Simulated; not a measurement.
# C2H3Cl2: atomisation energy, by script

Wanted for C2H3Cl2: an atomisation energy. SMILES: [CH2]C(Cl)Cl.

All numbers are computed with the Python package of the program. Level of theory: MP2/cc-pVTZ.

### Step 1. The system

Bond lengths: C1–C2 1.520 Å, C2–Cl3 1.781 Å, C2–Cl4 1.780 Å, C1–H5 1.111 Å, C1–H6 1.111 Å, C2–H7 1.110 Å. Angles: C1–C2–Cl3 110.2°, C1–C2–Cl4 109.7°, C1–C2–H7 109.4°, Cl3–C2–Cl4 109.4°, Cl3–C2–H7 109.2°, Cl4–C2–H7 108.9°, C2–C1–H5 110.7°, C2–C1–H6 110.3°, H5–C1–H6 109.6°.

Input file c2h3cl2.xyz:

```xyz
7

C     0.94870   -0.08730    0.31690
C    -0.54760    0.10290    0.13090
Cl   -1.08640   -0.68210   -1.37460
Cl   -0.92780    1.83990    0.05990
H     1.50860    0.34110   -0.54160
H     1.19090   -1.16630    0.41850
H    -1.08630   -0.34830    0.99000
```

### Step 2. The script

Contents of c2h3cl2.py:

```python
"""Atomisation energy of C2H3Cl2 at the given geometry."""

from collections import Counter

import dft as az

BASIS_SET = "cc-pVTZ"
METHOD = "mp2"


def energy_of(molecule, charge=0, unpaired=0):
    calc = molecule.calculation().basis(gaussian=BASIS_SET).correlation(METHOD)
    if charge:
        calc = calc.charge(charge)
    if unpaired:
        calc = calc.spin("collinear", total=unpaired)
    return calc.run().report["free_energy_ev"]


def main() -> None:
    mol = az.Crystal.molecule_from_extxyz("c2h3cl2.xyz")

    # unpaired electrons of the ground-state atoms
    unpaired = {"C": 2, "Cl": 1, "H": 1}
    counts = Counter(site.symbol for site in mol.cartesian_sites)
    atom_energy = {s: energy_of(az.Crystal.molecule().atom(s, (0, 0, 0)), 0, unpaired[s]) for s in counts}
    whole = energy_of(mol, 0, 1)
    for s, e in atom_energy.items():
        print(f"{s:2s} x{counts[s]}  {e:14.5f} eV")
    print(f"C2H3Cl2: {whole:.5f} eV")
    split = sum(counts[s] * e for s, e in atom_energy.items()) - whole
    print(f"atomisation energy (no zero-point term): {23.060548 * split:.1f} kcal/mol, {split / sum(counts.values()):.3f} eV an atom")


if __name__ == "__main__":
    main()
```

### Step 3. The input behind the calls

The package turns the script's settings into the engine's input (first run):

```yaml
crystal:
  periodic: [false, false, false]
  atoms:
    - { symbol: C, position_ang: [0.0, 0.0, 0.0] }
basis:
  gaussian:
    orbitals: cc-pVTZ
magnetization:
  spin_polarized: true
  initial_magnetization: 2.0
correlation:
  method: mp2
```

### Step 4. Launch

Started as:

```console
$ python c2h3cl2.py
```

Output:

```text
C  x2     -1027.46078 eV
Cl x2    -12507.53306 eV
H  x3       -13.60052 eV
C2H3Cl2: -27134.48568 eV
atomisation energy (no zero-point term): 546.5 kcal/mol, 3.385 eV an atom
```

Run time: 5.1 s. Hardware: 1 thread of Arm Neoverse V2, shared host; peak memory 0.41 GiB.

### Step 5. Inputs of later runs

The engine's inputs for the other runs:

Run 2, against run 1:

```diff
@@ -4 +4 @@
-    - { symbol: C, position_ang: [0.0, 0.0, 0.0] }
+    - { symbol: Cl, position_ang: [0.0, 0.0, 0.0] }
@@ -10 +10 @@
-  initial_magnetization: 2.0
+  initial_magnetization: 1.0
```

Run 3, against run 1:

```diff
@@ -4 +4 @@
-    - { symbol: C, position_ang: [0.0, 0.0, 0.0] }
+    - { symbol: H, position_ang: [0.0, 0.0, 0.0] }
@@ -10 +10 @@
-  initial_magnetization: 2.0
+  initial_magnetization: 1.0
```

Run 4, against run 1:

```diff
@@ -4 +4,7 @@
-    - { symbol: C, position_ang: [0.0, 0.0, 0.0] }
+    - { symbol: C, position_ang: [0.9487, -0.0873, 0.3169] }
+    - { symbol: C, position_ang: [-0.5476, 0.1029, 0.1309] }
+    - { symbol: Cl, position_ang: [-1.0864, -0.6821, -1.3746] }
+    - { symbol: Cl, position_ang: [-0.9278, 1.8399, 0.0599] }
+    - { symbol: H, position_ang: [1.5086, 0.3411, -0.5416] }
+    - { symbol: H, position_ang: [1.1909, -1.1663, 0.4185] }
+    - { symbol: H, position_ang: [-1.0863, -0.3483, 0.99] }
@@ -10 +16 @@
-  initial_magnetization: 2.0
+  initial_magnetization: 1.0
```

Lines on the test bed's own set-up are left out of the output.

### Step 6. What each run gave

The 4 runs, in the order started:

```csv
run,system,unpaired or total moment,energy (eV),<S²>,iterations in all,CPU time (s)
1,C,2,-1027.4608,2.01,31,0.05
2,Cl,1,-12507.5331,0.76,40,0.1
3,H,1,-13.6005,0.75,10,0.01
4,C2H3Cl2,1,-27134.4857,0.76,12,4.7
```

Totals carry meaning only in balanced differences at one level of theory.

### Step 7. What came out

```
                         quantity           value
atomisation energy, no zero point  546.5 kcal/mol
                    runs compared               4
```

**Reading.** Zero-point motion and spin-orbit terms of the atoms are left out, and both would lower it. 546.5 kcal/mol from the electronic energies, without the zero-point term. Reading the output:
- The geometry is a force-field or estimated start, not a minimum of this method, and the basis set is short of its limit. All parts are taken at fixed geometry, without zero-point energy.
- The species is open-shell (spin multiplicity 2).
- For Al to Cl the sets with a tight d function, cc-pV(X+d)Z, are usual.
